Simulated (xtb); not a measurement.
**GFN2-xTB run of CH5NSSn (SMILES [H]/N=[C](/S)[SnH3])**

Aim: a structure relaxation of CH5NSSn. 

The calculation is run with xtb 6.7.1.

1 further run of the same task is left out (set aside as unsound or not needed).

### Step 1. The system as given

The species is CH5NSSn (9 atoms), meant as a singlet with charge 0. As SMILES, `[H]/N=[C](/S)[SnH3]`. All atoms were displaced at random from a relaxed shape. The run starts from this shape.

Bond lengths: N1–C2 1.159 Å, C2–S3 1.722 Å, C2–Sn4 2.193 Å, N1–H5 1.069 Å, S3–H6 1.269 Å, Sn4–H7 1.749 Å, Sn4–H8 1.703 Å, Sn4–H9 1.751 Å. Some angles: N1–C2–S3 121.0°, N1–C2–Sn4 124.4°, S3–C2–Sn4 114.3°, C2–N1–H5 123.2°, C2–S3–H6 99.7°, C2–Sn4–H7 114.9°, C2–Sn4–H8 116.1°, C2–Sn4–H9 108.9°, H7–Sn4–H8 110.9°, H7–Sn4–H9 104.3°.

### Step 2. A geometry optimisation at GFN2-xTB

detailed.inp reads:

```
$opt
   hessian=old
$end
```

mol.coord reads:

```
$coord
      1.251849071258      1.775152029690     -3.246114845098  n
      1.331330952060      1.075084089561     -1.171951450709  c
      4.047283132895      1.378725283266      0.594942475816  s
     -1.690794655486     -1.058171040745      0.695608186475  sn
     -0.314601605228      1.421036251196     -4.472811661638  h
      3.320154314661      0.350449709812      2.636564786339  h
     -4.682457877904     -0.718549461628     -0.669397685126  h
     -1.061648136815     -4.150972405353      1.324187787309  h
     -2.063373058218      0.084225093375      3.779357762945  h
$end
```

Command:

```sh
$ xtb --gfn 2 --opt normal -I detailed.inp -P 1 -- mol.coord > xtb.out
```

Standard output:

```text
* xtb version 6.7.1
[...]
          :  # basis functions                  33          :
[...]
          :  # electrons                        24          :
[...]
          :  Hamiltonian                  GFN2-xTB          :
[...]
          :  net charge                          0          :
          :  unpaired electrons                  0          :
[...]
   *** convergence criteria satisfied after 13 iterations ***
[...]
   *** GEOMETRY OPTIMIZATION CONVERGED AFTER 11 ITERATIONS ***
[...]
   *** convergence criteria satisfied after 3 iterations ***
[...]
         ::                     SUMMARY                     ::
         :::::::::::::::::::::::::::::::::::::::::::::::::::::
         :: total energy             -12.885892167599 Eh    ::
         :: gradient norm              0.000786215878 Eh/a0 ::
         :: HOMO-LUMO gap              3.348903734008 eV    ::
         ::.................................................::
         :: SCC energy               -12.988735971449 Eh    ::
         :: -> isotropic ES            0.014013106196 Eh    ::
         :: -> anisotropic ES          0.000664265925 Eh    ::
         :: -> anisotropic XC          0.008544750878 Eh    ::
         :: -> dispersion             -0.005941454827 Eh    ::
         :: repulsion energy           0.102843803850 Eh    ::
         :: add. restraining           0.000000000000 Eh    ::
         :: total charge              -0.000000000000 e     ::
         :::::::::::::::::::::::::::::::::::::::::::::::::::::
[...]
        12        2.0000           -0.3870919             -10.5333 (HOMO)
        13                         -0.2640219              -7.1844 (LUMO)
[...]
     #   Z          covCN         q      C6AA      α(0)
     1   7 n        1.893    -0.299    28.595     7.928
     2   6 c        2.751     0.105    25.658     8.294
     3  16 s        2.117    -0.182   148.767    20.528
     4  50 sn       3.792     0.029   334.009    33.326
     5   1 h        0.860     0.161     1.329     1.806
     6   1 h        0.923     0.164     1.302     1.784
     7   1 h        0.930     0.006     2.961     2.691
     8   1 h        0.931     0.009     2.903     2.664
     9   1 h        0.930     0.007     2.939     2.681
[...]
     #   Z sym  total        # sym  WBO       # sym  WBO       # sym  WBO
 ---------------------------------------------------------------------------
     1   7 n    3.150 --     2 c    1.939     5 h    0.939     3 s    0.142
     2   6 c    3.914 --     1 n    1.939     3 s    1.133     4 sn   0.629
     3  16 s    2.263 --     2 c    1.133     6 h    0.962     1 n    0.142
     4  50 sn   2.929 --     8 h    0.766     9 h    0.762     7 h    0.758
                             2 c    0.629
     5   1 h    0.974 --     1 n    0.939
     6   1 h    0.973 --     3 s    0.962
     7   1 h    1.000 --     4 sn   0.758
     8   1 h    1.000 --     4 sn   0.766
     9   1 h    1.000 --     4 sn   0.762
 ---------------------------------------------------------------------------
[...]
molecular dipole:
                 x           y           z       tot (Debye)
 q only:       -0.596      -0.459       0.583
   full:       -0.525      -0.351       0.416       1.921
molecular quadrupole (traceless):
[...]
          | TOTAL ENERGY              -12.885892167599 Eh   |
          | GRADIENT NORM               0.000786215878 Eh/α |
          | HOMO-LUMO GAP               3.348903734008 eV   |
           -------------------------------------------------
[...]
```

Standard error:

```text
normal termination of xtb
```

Wall time 0.15 s (1 thread of Intel Xeon at 2.50GHz (Skylake/Cascade Lake), shared host).

The path in brief:

```
step  energy from the first frame kept (eV)
   0                                 0.0000
   1                                -0.4765
   2                                -0.5095
   3                                -0.5283
   4                                -0.5316
   5                                -0.5340
   6                                -0.5345
   7                                -0.5347
   8                                -0.5348
   9                                -0.5350
  10                                -0.5351
```

After the run. Bond lengths: N1–C2 1.245 Å, C2–S3 1.748 Å, C2–Sn4 2.214 Å, N1–H5 1.012 Å, S3–H6 1.336 Å, Sn4–H7 1.684 Å, Sn4–H8 1.682 Å, Sn4–H9 1.686 Å. Some angles: N1–C2–S3 117.2°, N1–C2–Sn4 127.1°, S3–C2–Sn4 115.6°, C2–N1–H5 117.7°, C2–S3–H6 96.9°, C2–Sn4–H7 110.7°, C2–Sn4–H8 111.7°, C2–Sn4–H9 111.8°, H7–Sn4–H8 107.6°, H7–Sn4–H9 109.2°.

### Step 3. Outcome

Level: GFN2-xTB.

| quantity | value |
| --- | --- |
| total energy at the end | -12.88589 Eh |
| dipole moment | 1.92 D |
| HOMO energy | -10.53 eV |
| LUMO energy | -7.18 eV |
| HOMO–LUMO gap | 3.35 eV |
| dispersion energy | -15.60 kJ/mol |
| mean polarisability (D4 model) | 81.7 bohr³ |

At the final geometry: Bond lengths: N1–C2 1.245 Å, C2–S3 1.748 Å, C2–Sn4 2.214 Å, N1–H5 1.012 Å, S3–H6 1.336 Å, Sn4–H7 1.684 Å, Sn4–H8 1.682 Å, Sn4–H9 1.686 Å. Some angles: N1–C2–S3 117.2°, N1–C2–Sn4 127.1°, S3–C2–Sn4 115.6°, C2–N1–H5 117.7°, C2–S3–H6 96.9°, C2–Sn4–H7 110.7°, C2–Sn4–H8 111.7°, C2–Sn4–H9 111.8°, H7–Sn4–H8 107.6°, H7–Sn4–H9 109.2°. The optimisation took 11 steps and changed the energy by -0.535 eV.
